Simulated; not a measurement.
# TiH3Br: a trial structure relaxed

Aim: relax a trial structure of TiH3Br and see where it ends.

Method: DFT PBE, scalar-relativistic, plane waves, PAW.

### 1 The starting structure

It takes space group Pm-3m (No. 221, cubic). Conventional cell: a = 3.933 Å, b = 3.933 Å, c = 3.933 Å, α = 90.00°, β = 90.00°, γ = 90.00°. Ti (site symmetry m-3m) is surrounded by 6 H at 1.97 Å. H (site symmetry 4/mmm) has 2 Ti at 1.97 Å as nearest neighbours. Around Br (site symmetry m-3m) lie 12 H at 2.78 Å.

Structure file:

```
CELL_PARAMETERS angstrom
3.93298 0.00000 0.00000
0.00000 3.93298 0.00000
0.00000 0.00000 3.93298
ATOMIC_POSITIONS crystal
Ti 0.50000 0.50000 0.50000
H 0.50000 0.50000 0.00000
H 0.00000 0.50000 0.50000
H 0.50000 0.00000 0.50000
Br 0.00000 0.00000 0.00000
```

The cell is invented: species swapped into a database cell of LaFeO3 (Pm-3m, No. 221), with Br on the La sites, Ti on the Fe sites and H on the O sites. Its size is a rough estimate.

### 2 The guess as it stands, on a coarse mesh

input.yaml

```yaml
crystal:
  lattice:
    - [3.93297673, 0.0, 0.0]
    - [0.0, 3.93297673, 0.0]
    - [0.0, 0.0, 3.93297673]
  atoms:
    - { symbol: Ti, position: [0.5, 0.5, 0.5], spin: 1.0 }
    - { symbol: H, position: [0.5, 0.5, 0.0] }
    - { symbol: H, position: [0.0, 0.5, 0.5] }
    - { symbol: H, position: [0.5, 0.0, 0.5] }
    - { symbol: Br, position: [0.0, 0.0, 0.0] }
basis:
  ecutwfc: 420
kpoints:
  mp_grid: { grid: [4, 4, 4] }
hamiltonian:
  xc: pbe
scf:
  occupations: { method: gaussian, width: 0.1 }
  lower_state_search: "off"
output:
  forces: true
  stress: true
  eigenvalues: true
  populations: true
magnetization:
  spin_polarized: true
```

Started as:

```
dft run input.yaml --threads 1 --pin off --max-ram 2560MiB --backend cpu --events-out ev --progress --plain --runs-dir out
```

Standard output (excerpt; [...] marks lines left out):

```text
Warning: RAYON_NUM_THREADS=1 ignored (pool sized by the plan → 1); use --threads N
[...]
Pseudopotentials: kind: paw
Pseudopotential: Ti, paw, valence charge 12, recommended cutoff 420 eV (normal), Ti.paw
Pseudopotential: H, paw, valence charge 1, recommended cutoff 420 eV (normal), H.paw
Pseudopotential: Br, paw, valence charge 7, recommended cutoff 420 eV (normal), Br.paw
Functional definition: PBE
[...]
Crystal: 5 atoms, lattice volume = 60.836 Å³
Basis set: ecut = 420 eV, 1213 PW (Γ), exchange–correlation on 54×54×54 points (8 copies of the dense FFT grid, shifted against one another)
Bands: 17, of which v1, the nominal top of the filled ones, is band 11 counted from 1 (10 counted from 0)
Symmetry: 48 space group operations
Space group: Pm-3m (ITA 221), of the structure as read, at distance tolerance 3.9e-5 Å
Magnetic group: BNS 221.92 (UNI 1594), of the structure as read, at distance tolerance 3.9e-5 Å
k-points: 10 of 64
[...]
Starting moments: Σ|m| = 1 μB on 1 of 5 sites
[...]
SCF iter   1: F=—  HF=-5333.864676 eV  |F-HF|=—  |Δ(HF+E_count)|=         —  Δρ=1.28e-1 (↑1.28e-1 ↓8.35e-2)  dr2=6.23e1  dr2_m=4.02e-1  M=1.581 μB ∫|m|=2.060 μB  β_m=1.00  ethr=3.10e-3  ⟨swp⟩=5.6  Hψ=1635  notcnv=0
[...]
spin=Collinear: Resta preconditioning applied to the charge; magnetization (m = ρ↑ − ρ↓) channel mixes plain (no charge-response kernel on spin).
[...]
Magnetization: 0.0526 μB (11.0263 up, 10.9737 down)
Absolute magnetization: 0.1164 μB (∫|ρ↑−ρ↓|, with the PAW one-centre terms)
Spin contamination: 0.0033 ħ² per cell (⟨S²⟩ above its minimum at these occupations)
Per-site moments (μB) at R_I (Å): [(0.05674546047484945, 0.8111764505625001), (-0.0038105550140322153, 0.8111764505625001), (-0.00381055501403222, 0.8111764505625001), (-0.003810555014032311, 0.8111764505625001), (-0.017557409763621457, 1.1471767378631559)]
Free energy (F): -5329.416223 eV
[...]
E sigma→0 (E₀):  -5329.411032 eV
Entropy (-TS):   -0.010383 eV (-2.077 meV/atom)
Fermi energy:    5.830979 eV
[...]
--- Forces (eV/Å), atoms counted from 1 ---
  atom   1  Ti     0.00000000     0.00000000    -0.00000000
  atom   2  H      0.00000000    -0.00000000     0.00000000
  atom   3  H      0.00000000     0.00000000    -0.00000000
  atom   4  H      0.00000000     0.00000000    -0.00000000
  atom   5  Br    -0.00000000     0.00000000    -0.00000000
[...]
--- Stress (GPa, compression-positive) ---
       -7.355645      -0.000000       0.000000
        0.000000      -7.355645       0.000000
       -0.000000       0.000000      -7.355645
  P = ⅓ Tr σ = -7.3556 GPa (-73.556 kbar)
--- Band table (eV; the first three rows and the last of 20) ---
  k-point 0 ↑: bands = ["-52.6625", "-28.8251", "-28.8251", "-28.8251", "-9.2810", "0.7935", "1.9286", "1.9286", "3.3820", "3.3820", "3.3820", "6.2054", "6.2054", "6.2054", "10.4948", "10.4948", "14.2945"]
[...]
--- Löwdin populations: 5 sites ---
  site symbol       q [e]    m [muB]
     0     Ti     10.9698     0.0912
     1      H      1.2765    -0.0057
     2      H      1.2765    -0.0057
     3      H      1.2765    -0.0057
     4     Br      7.1171    -0.0220
  spilling = 0.003803 (of n_electrons = 22.000000)
```

Run time: 4.2 s. Hardware: 1 thread of Intel Xeon Platinum 8488C (Sapphire Rapids), shared host; peak memory 0.36 GiB.

Per atom:

```
atom  moment in the atom's sphere (μB)  Löwdin electrons
 Ti1                              0.06             10.97
  H2                              0.00              1.28
  H3                              0.00              1.28
  H4                              0.00              1.28
 Br5                             -0.02              7.12
```

The probe gives pressure -7.4 GPa, largest force 0.00 eV/Å, gap on this mesh none (metal). A guess like this is first relaxed loosely on the coarse mesh.

### 3 A loose first relaxation

Edit input.yaml of step 2 so:

```diff
@@ -27 +27,6 @@
   spin_polarized: true
+relax:
+  adjacent_minimum: "off"
+  f_tol: 0.04
+  max_steps: 70
+  cell: { stress_tol: 0.4 }
```

Started as:

```
dft run input.yaml --threads 1 --pin off --max-ram 2560MiB --backend cpu --events-out ev --progress --plain --runs-dir out
```

Standard output (excerpt; [...] marks lines left out):

```text
Warning: RAYON_NUM_THREADS=1 ignored (pool sized by the plan → 1); use --threads N
[...]
Pseudopotentials: kind: paw
Pseudopotential: Ti, paw, valence charge 12, recommended cutoff 420 eV (normal), Ti.paw
Pseudopotential: H, paw, valence charge 1, recommended cutoff 420 eV (normal), H.paw
Pseudopotential: Br, paw, valence charge 7, recommended cutoff 420 eV (normal), Br.paw
Functional definition: PBE
[...]
Crystal: 5 atoms, lattice volume = 60.836 Å³
Basis set: ecut = 420 eV, 1213 PW (Γ), exchange–correlation on 54×54×54 points (8 copies of the dense FFT grid, shifted against one another)
Bands: 17, of which v1, the nominal top of the filled ones, is band 11 counted from 1 (10 counted from 0)
Symmetry: 48 space group operations
Space group: Pm-3m (ITA 221), of the structure as read, at distance tolerance 3.9e-5 Å
Magnetic group: BNS 221.92 (UNI 1594), of the structure as read, at distance tolerance 3.9e-5 Å
k-points: 10 of 64
[...]
Starting moments: Σ|m| = 1 μB on 1 of 5 sites
[...]
WARN: the starting moments were not kept: the SCF closed with an absolute magnetisation of 1.5e-4 μB, where they sum to 1 μB in size (1 site). That is at most 0.1 of that sum. Measured as dr2_m measures the in/out step, that magnetisation stands 8.3e-9 eV from none, at or under the [...]
--- Relaxed structure (3 steps of the walk, 3 accepted, 1 SCFs on fresh bases) ---
  F+E_penalty+E_count = -5329.61535214 eV   max|allowed force component| = 4.204e-30 eV/Å   (the final SCF, on the basis selected at the relaxed cell)
  cell:  # Å, volume = 53.2436 Å³
    - [3.762030929190549, 6.9012489673875946e-34, 8.9876730738071e-34]
    - [8.185202263645752e-34, 3.762030929190549, 3.209883240645393e-35]
    - [1.1555579666323415e-33, 3.209883240645393e-35, 3.762030929190549]
  atoms:
    - { symbol: Ti, position: [0.5, 0.5, 0.5] }
    - { symbol: H, position: [0.5, 0.5, 2.4484380109312347e-36] }
    - { symbol: H, position: [-8.436909312750856e-35, 0.5, 0.5] }
    - { symbol: H, position: [0.5, 2.703483637100333e-36, 0.5] }
    - { symbol: Br, position: [-1.7037047826464873e-35, -8.67155128889694e-37, -1.6322920072837456e-36] }
--- Löwdin populations: 5 sites ---
  site symbol       q [e]    m [muB]
     0     Ti     11.0483    -0.0003
     1      H      1.2690     0.0000
     2      H      1.2690     0.0000
     3      H      1.2690     0.0000
     4     Br      7.0536     0.0001
  spilling = 0.004139 (of n_electrons = 22.000000)
```

It took 9.7 s on 1 thread of Intel Xeon Platinum 8488C (Sapphire Rapids), shared host; peak memory 0.37 GiB.

The steps of the relaxation:

```
step  E - E(step 1) (eV/cell)  largest force component (eV/Å)  pressure (GPa)  volume (Å³)
   1                   0.0000                          0.0000           -7.36        60.84
   2                  -0.2020                          0.0000            0.99        52.37
   3                  -0.2035                          0.0000           -0.20        53.24
   4                  -0.1991                          0.0000           -0.24        53.24
```

Step 1 is the start. Step 4 repeats the geometry before it on a plane-wave basis chosen anew for that cell, so its energy need not be comparable with the rows above.

|  | before | after | change |
| --- | --- | --- | --- |
| a (Å) | 3.933 | 3.762 | -4.3 % |
| b (Å) | 3.933 | 3.762 | -4.3 % |
| c (Å) | 3.933 | 3.762 | -4.3 % |
| volume (Å³/atom) | 12.17 | 10.65 | -12.5 % |
| shortest distance (Å) | 1.966 | 1.881 | -4.3 % |
| space group (0.01 Å) | Pm-3m | Pm-3m | same |

The run keeps the 48 symmetry operations of the start, so it could not have lowered the symmetry.

By site:

```
atom  Löwdin electrons
 Ti1             11.05
  H2              1.27
  H3              1.27
  H4              1.27
 Br5              7.05
```

### 4 Final relaxation

The end of the coarse run is made exact in the group found at a tolerance of 0.06 Å and reduced to its primitive cell. The moments had died out, so spin is switched off.

input.yaml

```yaml
crystal:
  lattice:
    - [3.7620309292, 0.0, 0.0]
    - [0.0, 3.7620309292, 0.0]
    - [0.0, 0.0, 3.7620309292]
  atoms:
    - { symbol: Ti, position: [0.5, 0.5, 0.5] }
    - { symbol: H, position: [0.5, 0.5, 0.0] }
    - { symbol: H, position: [0.0, 0.5, 0.5] }
    - { symbol: H, position: [0.5, 0.0, 0.5] }
    - { symbol: Br, position: [0.0, 0.0, 0.0] }
basis:
  ecutwfc: 420
kpoints:
  mp_grid: { grid: [10, 10, 10] }
hamiltonian:
  xc: pbe
scf:
  occupations: { method: gaussian, width: 0.1 }
output:
  forces: true
  stress: true
  eigenvalues: true
relax:
  adjacent_minimum: "off"
  f_tol: 0.01
  max_steps: 80
  cell: { stress_tol: 0.05 }
```

Started as:

```
dft run input.yaml --threads 1 --pin off --max-ram 2560MiB --backend cpu --events-out ev --progress --plain --runs-dir out
```

Standard output (excerpt; [...] marks lines left out):

```text
Warning: RAYON_NUM_THREADS=1 ignored (pool sized by the plan → 1); use --threads N
[...]
Pseudopotentials: kind: paw
Pseudopotential: Ti, paw, valence charge 12, recommended cutoff 420 eV (normal), Ti.paw
Pseudopotential: H, paw, valence charge 1, recommended cutoff 420 eV (normal), H.paw
Pseudopotential: Br, paw, valence charge 7, recommended cutoff 420 eV (normal), Br.paw
Functional definition: PBE
[...]
Crystal: 5 atoms, lattice volume = 53.244 Å³
Basis set: ecut = 420 eV, 1021 PW (Γ), exchange–correlation on 54×54×54 points (8 copies of the dense FFT grid, shifted against one another)
Bands: 16, of which v1, the nominal top of the filled ones, is band 11 counted from 1 (10 counted from 0)
Symmetry: 48 space group operations
Space group: Pm-3m (ITA 221), of the structure as read, at distance tolerance 3.8e-5 Å
k-points: 56 of 1000
[...]
  P = ⅓ Tr σ = 0.0478 GPa (0.478 kbar)
--- Band table (eV; the first three rows and the last of 56) ---
  k-point 0: bands = ["-50.7256", "-26.9054", "-26.9054", "-26.9054", "-8.2638", "2.3039", "3.0784", "3.0784", "4.6986", "4.6986", "4.6986", "8.0844", "8.0844", "8.0844", "12.8717", "12.8717"]
[...]
--- Relaxed structure (2 steps of the walk, 2 accepted, 1 SCFs on fresh bases) ---
  F+E_penalty+E_count = -5329.68006140 eV   max|allowed force component| = 1.657e-30 eV/Å   (the final SCF, on the basis selected at the relaxed cell)
  cell:  # Å, volume = 53.1196 Å³
    - [3.7591098758666353, 6.419766481290786e-35, 3.209883240645393e-35]
    - [6.419766481290786e-35, 3.7591098758666353, 0.0]
    - [-3.209883240645393e-35, 0.0, 3.7591098758666353]
  atoms:
    - { symbol: Ti, position: [0.5, 0.5, 0.5] }
    - { symbol: H, position: [0.5, 0.5, -5.207711707428659e-39] }
    - { symbol: H, position: [4.4682166449741447e-38, 0.5, 0.5] }
    - { symbol: H, position: [0.5, -3.353766339584174e-38, 0.5] }
    - { symbol: Br, position: [-2.5111585853222576e-37, 1.4560761933971448e-37, 1.1456965756343772e-38] }
```

Wall time 11 s (1 thread of Intel Xeon Platinum 8488C (Sapphire Rapids), shared host); peak memory 0.42 GiB.

Relaxation path:

```csv
step,energy from step 1 (eV/cell),largest force component (eV/Å),pressure (GPa),volume (Å³)
1,0.0000,0.0000,-0.12,53.24
2,-0.0001,0.0000,0.05,53.12
3,0.0000,0.0000,0.05,53.12
```

Step 1 is the start. Step 3 repeats the geometry before it on a plane-wave basis chosen anew for that cell, so its energy need not be comparable with the rows above.

|  | before | after | change |
| --- | --- | --- | --- |
| a (Å) | 3.762 | 3.759 | -0.1 % |
| b (Å) | 3.762 | 3.759 | -0.1 % |
| c (Å) | 3.762 | 3.759 | -0.1 % |
| volume (Å³/atom) | 10.65 | 10.62 | -0.2 % |
| shortest distance (Å) | 1.881 | 1.880 | -0.1 % |
| space group (0.01 Å) | Pm-3m | Pm-3m | same |

Forces and stress were held to the start's 48 operations: a distortion of lower symmetry was not tested.

### 5 Changing settings: ecutwfc 400 eV

Edit input.yaml of step 4 so:

```diff
@@ -12,3 +12,3 @@
 basis:
-  ecutwfc: 420
+  ecutwfc: "400 eV"
 kpoints:
@@ -21,4 +21,4 @@
   forces: true
+  eigenvalues: true
   stress: true
-  eigenvalues: true
 relax:
```

Started as:

```
dft run input.yaml --threads 1 --pin off --max-ram 2560MiB --backend cpu --events-out ev --progress --plain --runs-dir out
```

Standard output (excerpt; [...] marks lines left out):

```text
Warning: basis.ecutwfc = 400 eV is below the records' recommended 420 eV, and the density's cutoff is lower with it unless basis.ecutrho_ratio is high enough to keep the records' density cutoff: compare with a run at a higher cutoff
Warning: RAYON_NUM_THREADS=1 ignored (pool sized by the plan → 1); use --threads N
[...]
Pseudopotentials: kind: paw
Pseudopotential: Ti, paw, valence charge 12, recommended cutoff 420 eV (normal), Ti.paw
Pseudopotential: H, paw, valence charge 1, recommended cutoff 420 eV (normal), H.paw
Pseudopotential: Br, paw, valence charge 7, recommended cutoff 420 eV (normal), Br.paw
Functional definition: PBE
[...]
Crystal: 5 atoms, lattice volume = 53.244 Å³
Basis set: ecut = 400 eV, 949 PW (Γ), exchange–correlation on 50×50×50 points (8 copies of the dense FFT grid, shifted against one another)
Bands: 16, of which v1, the nominal top of the filled ones, is band 11 counted from 1 (10 counted from 0)
Symmetry: 48 space group operations
[...]
--- Stress (GPa, compression-positive) ---
        0.045689      -0.000000       0.000000
       -0.000000       0.045689       0.000000
        0.000000       0.000000       0.045689
  P = ⅓ Tr σ = 0.0457 GPa (0.457 kbar)
--- Band table (eV; the first three rows and the last of 56) ---
  k-point 0: bands = ["-50.7267", "-26.9065", "-26.9065", "-26.9065", "-8.2645", "2.3024", "3.0780", "3.0780", "4.6977", "4.6977", "4.6977", "8.0832", "8.0832", "8.0832", "12.8705", "12.8705"]
[...]
--- Relaxed structure (2 steps of the walk, 2 accepted, 1 SCFs on fresh bases) ---
  F+E_penalty+E_count = -5329.67653975 eV   max|allowed force component| = 5.036e-30 eV/Å   (the final SCF, on the basis selected at the relaxed cell)
  cell:  # Å, volume = 53.1246 Å³
    - [3.759227023915348, 5.135813185032629e-34, 0.0]
    - [5.135813185032629e-34, 3.759227023915348, 0.0]
    - [0.0, 0.0, 3.759227023915348]
  atoms:
    - { symbol: Ti, position: [0.5, 0.5, 0.5] }
    - { symbol: H, position: [0.5, 0.5, -7.499104858697743e-39] }
    - { symbol: H, position: [5.702444319636807e-39, 0.5, 0.5] }
    - { symbol: H, position: [0.5, 1.603975205888182e-38, 0.5] }
    - { symbol: Br, position: [-3.067602581261045e-37, 7.707413326994904e-39, -1.1665274224640932e-38] }
```

Wall time 8.6 s (1 thread of Intel Xeon Platinum 8488C (Sapphire Rapids), shared host); peak memory 0.41 GiB.

```
    run     ending  energy change  pressure (GPa)  gap (eV)  force (eV/Å)  cycles   time
 step 4  converged              0             0.0      0.00          0.00       -   11 s
variant  converged  +0.7 meV/atom             0.0      0.00          0.00       -  8.6 s
```

Changing the cutoff moves the energy by +0.7 meV/atom. The lower cutoff gives the higher energy: the smaller basis describes the state less well. The log warns that the cutoff is under what these potentials recommend, so the shift is basis error.

### 6 Outcome

| quantity | value |
| --- | --- |
| symmetry at the end (tolerance 0.05 Å) | space group Pm-3m (No. 221) |
| conventional cell | a = 3.759 Å, b = 3.759 Å, c = 3.759 Å, α = 90.00°, β = 90.00°, γ = 90.00° |
| volume | 10.62 Å³/atom |
| energy over the elements (uncorrected; H, N, O, F and Cl as molecules) | +0.16 eV/atom |
| gap on the mesh | none (metal) |

The space group Pm-3m (No. 221) is kept, and the volume per atom shrinks by 12.7 % from the first guess. The formation energy is positive, so the separate elements lie lower. No finished test with a distortion of lower symmetry is shown, so the end may be a saddle point. Other magnetic orders were not searched.
